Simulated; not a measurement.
# MoS2 (fluorite type): Wannier runs under varied settings

Does this Wannier input for MoS2 (fluorite type) end well? It is run as it stands.

Computed with an electronic-structure code (plane waves, PAW; settings as the input shows, unless a step's input says otherwise).

1 further run of the same task is left out (it didn't finish).

## Step 1: The structure to begin with

It takes space group Fm-3m (No. 225, cubic). Conventional cell: a = 5.865 Å, b = 5.865 Å, c = 5.865 Å, α = 90.00°, β = 90.00°, γ = 90.00°. Around Mo (site symmetry m-3m) lie 8 S at 2.54 Å. S (site symmetry -43m) is surrounded by 4 Mo at 2.54 Å.

As a file:

```
CELL_PARAMETERS angstrom
0.00000 2.93240 2.93240
2.93240 0.00000 2.93240
2.93240 2.93240 0.00000
ATOMIC_POSITIONS crystal
Mo 0.00000 0.00000 0.00000
S 0.25000 0.25000 0.25000
S 0.75000 0.75000 0.75000
```

The cell was relaxed beforehand with r2SCAN; those runs aren't shown. No spin polarisation is used; should the compound be magnetic, its bands and low-energy spectrum would differ.

## Step 2: Input 1

Input file input.yaml:

```yaml
crystal:
  lattice:
    - [0.0, 2.9323968606, 2.9323968606]
    - [2.9323968606, 0.0, 2.9323968606]
    - [2.9323968606, 2.9323968606, 0.0]
  atoms:
    - { symbol: Mo, position: [0.0, 0.0, 0.0] }
    - { symbol: S, position: [0.25, 0.25, 0.25] }
    - { symbol: S, position: [0.75, 0.75, 0.75] }
kpoints:
  mp_grid: { grid: [6, 6, 6] }
  band_path:
    path:
      - [[0.0, 0.0, 0.0], [0.5, -1.629012547705e-36, 0.5], [0.625, 0.25, 0.625]]
      - [[0.375, 0.375, 0.75], [0.0, 0.0, 0.0], [0.5, 0.5, 0.5], [0.5, 0.25, 0.75], [0.5, -1.629012547705e-36, 0.5]]
    npoints: 10
hamiltonian:
  xc: pbe
scf:
  occupations: { method: fermi_dirac, width: 0.02 }
  n_extra_bands: 11
output:
  forces: false
  stress: false
  eigenvalues: true
  wannier:
    kmesh: [7, 7, 7]
    projections: [{ species: Mo, l: d, shell: 4 }, { species: S, l: p, shell: 3 }]
    minimise: true
    write_hr: true
    conv_tol: 1.0e-08
    max_iter: 1000
    disentanglement: { window: [2.27, 21.27], frozen_window: [6.27, 13.27] }
  write_density: true
  write_potential: true
  elf: true
  volumetric_format: npy
```

Command:

```
$ dft run input.yaml --threads 4 --pin off --max-ram 3686MiB --backend cpu --events-out ev --progress --plain --runs-dir out
```

The program printed:

```text
Warning: RAYON_NUM_THREADS=4 ignored (pool sized by the plan → 4); use --threads N
scf.n_extra_bands = 11 over 13 filled bands (N_el = 26.0): the run solves 24 bands
Engine: dft, aarch64-unknown-linux-gnu
Pseudopotentials: kind: paw
Pseudopotential: Mo, paw, valence charge 14, recommended cutoff 420 eV (normal), Mo.paw
Pseudopotential: S, paw, valence charge 6, recommended cutoff 420 eV (normal), S.paw
Functional definition: PBE
  parameter kappa = 0.804
  parameter beta = 0.06672455060314922
  exchange = pbe_x(kappa = kappa, mu = beta*pi^2/3)
  correlation = pbe_c(beta = beta)
Crystal: 3 atoms, lattice volume = 50.431 Å³
Basis set: ecut = 420 eV, 965 PW (Γ)
Bands: 24, of which v1, the nominal top of the filled ones, is band 13 counted from 1 (12 counted from 0)
Symmetry: 48 space group operations
Space group: Fm-3m (ITA 225), of the structure as read, at distance tolerance 3.7e-5 Å
k-points: 16 of 216
Non-local potential: Mo, projectors of the file, l = 0: 3, l = 1: 2, l = 2: 2, l = 3: 1
Non-local potential: S, projectors of the file, l = 0: 2, l = 1: 2, l = 2: 2
PAW form: soft (Blöchl's): semilocal exchange-correlation on the pseudo side does not see the compensation charge
PAW one-centre angular grid: Mo, 590 points (default); XC on 64 Gauss nodes
PAW one-centre angular grid: S, 110 points (default); XC on 64 Gauss nodes
Initial density: superposition of atomic densities (neutral atoms: chi_scale 0, normalization atom), corrected by the library's trained network
Initial wavefunctions: pseudopotential atomic-orbital guess
Functional: x = pbe(κ = 0.804, μ = 0.2195149727645171), c = pbe(β = 0.06672455060314922)
SCF iter   1: F=—  HF=-6760.575045 eV  |F-HF|=—  |Δ(HF+E_count)|=         —  Δρ=6.51e-3  dr2=1.21e-2  ethr=1.77e-3  ⟨swp⟩=6.1  Hψ=2049  notcnv=0  defer=15
preconditioner: auto → LDOS  [metal: Δε(μ)=0.020 eV  Ē_g=12.451 eV  σ=0.020 eV  W_gap=0.25  n_scr=14 (ndim 8)  ℏωp=22.2 eV  f_vac=0.026  D(μ)=7.53/eV (n_scr^D=112)  β→1.0]
SCF iter   2: F=—  HF=-6760.578306 eV  |F-HF|=—  |Δ(HF+E_count)|=   3.26e-3  Δρ=1.48e-3  dr2=1.30e-3  ethr=4.67e-5  ⟨swp⟩=2.8  Hψ=733  notcnv=0  defer=67
SCF iter   3: F=—  HF=-6760.578686 eV  |F-HF|=—  |Δ(HF+E_count)|=   3.80e-4  Δρ=6.69e-4  dr2=1.74e-4  ethr=5.01e-6  ⟨swp⟩=2.2  Hψ=529  notcnv=0  defer=67
SCF iter   4: F=—  HF=-6760.578698 eV  |F-HF|=—  |Δ(HF+E_count)|=   1.21e-5  Δρ=3.01e-4  dr2=8.07e-5  ethr=6.68e-7  ⟨swp⟩=2.7  Hψ=516  notcnv=0  defer=67
SCF iter   5: F=—  HF=-6760.578687 eV  |F-HF|=—  |Δ(HF+E_count)|=   1.15e-5  Δρ=8.20e-5  dr2=3.66e-6  ethr=3.10e-7  ⟨swp⟩=1.7  Hψ=407  notcnv=0  defer=67
SCF iter   6: F=—  HF=-6760.578688 eV  |F-HF|=—  |Δ(HF+E_count)|=   1.03e-6  Δρ=3.71e-5  dr2=1.25e-6  ethr=1.41e-8  ⟨swp⟩=2.2  Hψ=441  notcnv=0  defer=67
SCF iter   7: F=-6760.578687 eV  HF=-6760.578687 eV  |F-HF|=1.70e-8  |Δ(HF+E_count)|=   1.32e-7  Δρ=4.64e-6  dr2=5.44e-9  ethr=3.85e-10  ⟨swp⟩=6.2  Hψ=1392  notcnv=0
SCF 1 converged in 7 iterations: F = -6760.578687 eV  dr2 = 5.44e-9
NSCF: frozen V_eff on 62 k-points
NSCF: frozen V_eff on 23 k-points
the Wannier pass solved 23 of the 343 points of its mesh, and has the states at the others by symmetry: states obtained by the crystal's operations at points that were solved too leave a residual of 2.96e-13 eV (read by the count's bands and the next), within 4.17e-6 eV
NSCF: frozen V_eff on 23 k-points
the Wannier pass solved 23 of the 343 points of its mesh, and has the states at the others by symmetry: states obtained by the crystal's operations at points that were solved too leave a residual of 3.67e-13 eV (read by the count's bands and the next), within 4.17e-6 eV
SCF converged after 7 iterations
Free energy (F): -6760.578687 eV
Harris-Foulkes:  -6760.578687 eV  (|F-HF|=1.70e-8)
Internal energy: -6760.569590 eV  (E = F + TS)
E sigma→0 (E₀):  -6760.574139 eV
Entropy (-TS):   -0.009097 eV (-3.032 meV/atom)
Fermi energy:    11.978745 eV
--- Per-component energies (eV) ---
  E_band       = -120.136942
  E_kinetic    = 655.813874
  E_local      = -1385.065343  (includes V_loc(G=0)·N_el)
  E_nonlocal   = 200.660438
  E_hartree    = 483.149629
  E_xc         = -377.747331
  E_vxc        = -404.101215  (∫ρ·V_xc dr)
  E_paw        = -4401.825812  (= ΣΔE_a)
  E_vpaw       = -153.742945  (= ΣTr[D̂ρ^β])
  E_aug_tail   = 0.000055  (compensation charges beyond the density's cutoff)
  E_ewald      = -1935.555101
  E_smearing   = -0.009097  (= −TS)
  E_closure    = 0.000000  (closes the sum)
  Σ components = -6760.578687   (vs F -6760.578687, Δ=0.00e0)
--- Band table (eV; the first three rows and the last of 16) ---
  k-point 0: bands = ["-49.1038", "-23.1867", "-23.1867", "-23.1867", "-3.3503", "1.2235", "5.9593", "5.9593", "5.9593", "11.0107", "11.0107", "11.5058", "11.5058", "11.5058", "16.1993", "16.1993", "16.1993", "17.0999", "17.0999", "17.0999", "18.4474", "21.8187", "21.8187", "24.6359"]
  k-point 1: bands = ["-49.1034", "-23.1966", "-23.1881", "-23.1881", "-3.0725", "0.6630", "6.1591", "6.1591", "6.8221", "10.0335", "10.0335", "10.6186", "12.2493", "12.2493", "14.4590", "15.5912", "15.5912", "18.2219", "18.2219", "18.6344", "19.5325", "22.0303", "22.0303", "26.0674"]
  k-point 2: bands = ["-49.1027", "-23.2161", "-23.1910", "-23.1910", "-2.3474", "-0.3222", "6.6130", "6.6130", "8.2790", "9.0783", "9.2730", "9.2730", "11.9647", "11.9647", "13.5069", "15.6986", "15.6986", "19.1978", "20.0977", "20.0977", "21.1288", "22.8046", "22.8046", "25.3866"]
  k-point 15: bands = ["-49.1018", "-23.2202", "-23.2069", "-23.2003", "-1.2700", "-0.9131", "5.0756", "6.1675", "7.6109", "8.9005", "9.5431", "11.8047", "12.2664", "12.6841", "13.7720", "14.4206", "15.8344", "18.2152", "20.0382", "20.2488", "21.9136", "22.8747", "23.7527", "25.7452"]
Wannier search: line search 1 of at most 1000: gauge-dependent spread (as the search counts it) 0.9408408 Å², largest recent change 2.2e-1 Å² and fall left 4.3e-5 Å² against conv_tol 1.0e-8 Å², 0 stops escaped
```

Run time: 8.8 s. Hardware: 4 threads of Arm Neoverse N1, shared host; peak memory 0.49 GiB.

The windows are typed on the program's own energy scale, on which the last band filled by count tops at 12.42 eV (the bands overlap, so it is not filled everywhere).

The head of wannier.spreads.toml:

```toml
omega_i_ang2 = 17.043002174051935
omega_d_ang2 = 0.003625140161315179
omega_od_ang2 = 0.9133208386196211
omega_total_ang2 = 17.959948152832872
least_projectability = 0.479461533326164
b_vectors_match_mmn = true
n_iter = 59
converged = true
rejected_fitted_steps = 0
dis_converged = true
dis_n_iter = 62
dis_n_moved = 0
dis_level_miss = 0.00043217031456762396
```

The functions (centres in Å, on-site energies from the highest level of the last filled band):

| n | x | y | z | spread (Å²) | on-site (eV) | nearest atoms | distance (Å) |
| --- | --- | --- | --- | --- | --- | --- | --- |
| 1 | 0.000 | 0.000 | 0.000 | 1.585 | -0.335 | Mo1 | 0.00 |
| 2 | 0.000 | 0.000 | 0.000 | 1.537 | 0.127 | Mo1 | 0.00 |
| 3 | 0.000 | 0.000 | 0.000 | 1.536 | 0.129 | Mo1 | 0.00 |
| 4 | 0.000 | 0.000 | 0.000 | 1.617 | -0.643 | Mo1 | 0.00 |
| 5 | 0.000 | 0.000 | 0.000 | 1.585 | -0.334 | Mo1 | 0.00 |
| 6 | 1.479 | 1.441 | 1.479 | 1.683 | -2.867 | S2 | 0.03 |
| 7 | 1.441 | 1.479 | 1.479 | 1.683 | -2.867 | S2 | 0.03 |
| 8 | 1.479 | 1.479 | 1.441 | 1.683 | -2.867 | S2 | 0.03 |
| 9 | 4.386 | 4.386 | 4.424 | 1.683 | -2.867 | S3 | 0.03 |
| 10 | 4.386 | 4.424 | 4.386 | 1.683 | -2.867 | S3 | 0.03 |
| 11 | 4.424 | 4.386 | 4.386 | 1.683 | -2.867 | S3 | 0.03 |

Along the path each interpolated band stays within 0.01, 0.00, 0.00, 0.00, 0.01, 0.00, 0.00, 0.01, 0.67, 0.44, 0.27 eV of the nearest computed level, from the lowest band up; bands outside the frozen window needn't match, and between the mesh's points a coarse mesh lets the others stray too.

## Step 3: Summary

```tsv
input	settings	ended	result	time
1	PBE, 11 functions, 7×7×7, window 2.27 to 21.27 eV, frozen 6.27 to 13.27 eV	converged	spread 17.96 Å²	8.8 s
```

**Reading.** 1 converged. These numbers test the settings; they aren't properties of the solid.
